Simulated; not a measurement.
# TiO2: the cost of one run

Computed with an electronic-structure code (DFT LDA+D3(BJ), scalar-relativistic, plane waves, PAW, unless a step's input says otherwise).

3 further runs of the same task are left out: 1 for a known fault of the program, 2 set aside as unsound or not needed. Runs told in other sessions of the task aren't counted.

**1. The structure to begin with**

The structure is trigonal, space group R-3m (No. 166). The conventional cell has a = 2.918 Å, b = 2.918 Å, c = 13.675 Å, α = 90.00°, β = 90.00°, γ = 120.00°. Around Ti (site symmetry -3m) lie 6 O at 1.94 Å. O (site symmetry 3m) has 3 Ti at 1.94 Å in its first shell of neighbours.

As a file:

```
CELL_PARAMETERS angstrom
1.45911 0.84242 4.55828
-1.45911 0.84242 4.55828
0.00000 -1.68483 4.55828
ATOMIC_POSITIONS crystal
Ti 0.00000 0.00000 0.00000
O 0.59689 0.59689 0.59689
O 0.40311 0.40311 0.40311
```

It goes back to an entry of the Materials Project, which need not be the stable form.

This cell was relaxed beforehand with the same method: volume 11.21 Å³/atom, gap on the mesh 2.38 eV.

**3. The grid**

Gamma surface: rigid slide across a plane, one fault a cell; the plane is (1 0 1) of the conventional cell, and the faces at the cut hold O and Ti.

- slide along a1: 6 values from 0.000 to 0.833, periodic
- slide along a2: 6 values from 0.000 to 0.833, periodic

Nothing else is relaxed (rigid halves, spacing across the cut fixed). Energies count from the perfect crystal. Points are written as (first, second).

The two vectors of the plane (Å): (1.459, -2.527, 0.000); (1.459, -0.842, -4.558).

(The set-up runs are not shown.)

**4. The run at (2/6, 0/6) of the map's two axes**

input.yaml

```yaml
crystal:
  lattice:
    - [1.4591062742, -2.5272462006, 0.0]
    - [1.4591062742, -0.8424154002, -4.5582813295]
    - [9.2410064034, 4.212077001, 0.0]
  atoms:
    - { symbol: Ti, position: [-0.2668, 0.0, 0.8004] }
    - { symbol: Ti, position: [0.4832, 0.0, 0.0504] }
    - { symbol: Ti, position: [-0.1001333333, 0.0, 0.3004] }
    - { symbol: Ti, position: [0.3165333333, 0.0, 0.5504] }
    - { symbol: O, position: [0.5787954108, 0.2093273654, 0.9496227196] }
    - { symbol: O, position: [0.3287954108, 0.2093273654, 0.1996227196] }
    - { symbol: O, position: [0.7454620774, 0.2093273654, 0.4496227196] }
    - { symbol: O, position: [0.1621287441, 0.2093273654, 0.6996227196] }
    - { symbol: O, position: [0.3042712559, 0.7906726346, 0.9011772804] }
    - { symbol: O, position: [0.0542712559, 0.7906726346, 0.1511772804] }
    - { symbol: O, position: [0.4709379226, 0.7906726346, 0.4011772804] }
    - { symbol: O, position: [-0.1123954108, 0.7906726346, 0.6511772804] }
basis:
  ecutwfc: 520.0
kpoints:
  mp_grid: { grid: [10, 6, 3] }
hamiltonian:
  xc: lda
  pseudopotentials: { kind: paw, paw: { folder: soft_1 } }
  dispersion: d3bj
scf:
  occupations: { method: gaussian, width: 0.05 }
output:
  forces: true
  stress: true
  eigenvalues: true
```

On the command line:

```console
> dft run input.yaml --threads 2 --pin off --max-ram 4096MiB --backend cpu --events-out ev --progress --plain --runs-dir out
```

**Question.** How long does this run take on 2 threads of Arm Neoverse N1, shared host, and how much memory does it need?

About 1.9 min, with a peak of 0.88 GiB.
